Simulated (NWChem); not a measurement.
Atomisation of 2,3,3,3-tetrafluoropropene (C₃H₂F₄)

```xyz
9

C      1.8978    -0.5460    -0.4274
C      0.9009     0.1296     0.1247
F      1.0835     1.1314     0.9745
C     -0.5657    -0.1221    -0.1132
F     -1.1819    -0.4358     1.0257
F     -1.1578     0.9663    -0.6032
F     -0.7456    -1.1196    -0.9741
H      1.6861    -1.3598    -1.1192
H      2.9318    -0.2901    -0.1919
```
Charge 0, spin multiplicity 1.

Everything below was run with NWChem. All single points use one geometry, from PBE0/def2-SVP, a minimum by its harmonic frequencies.

Basis set: def2-SVP. The atomisation energy is electronic alone: no zero-point, thermal, spin-orbit or counterpoise terms. No value is extrapolated to the basis-set limit. Free atoms are single determinants with multiplicities C 3, F 2, H 2. Correlated methods freeze the same cores in atoms and molecule, 7 orbitals in all.

No SCF solution was tested for a lower state. Open-shell Hartree-Fock references start from PBE0 orbitals.

Problem. Order these methods by the atomisation energy they give, lowest first: HF, LDA (SVWN5), PBE0, BP86, MP2.

Solution. HF (642.3 kcal/mol), MP2 (901.8 kcal/mol), PBE0 (934.9 kcal/mol), BP86 (965.5 kcal/mol), LDA (SVWN5) (1127.3 kcal/mol)
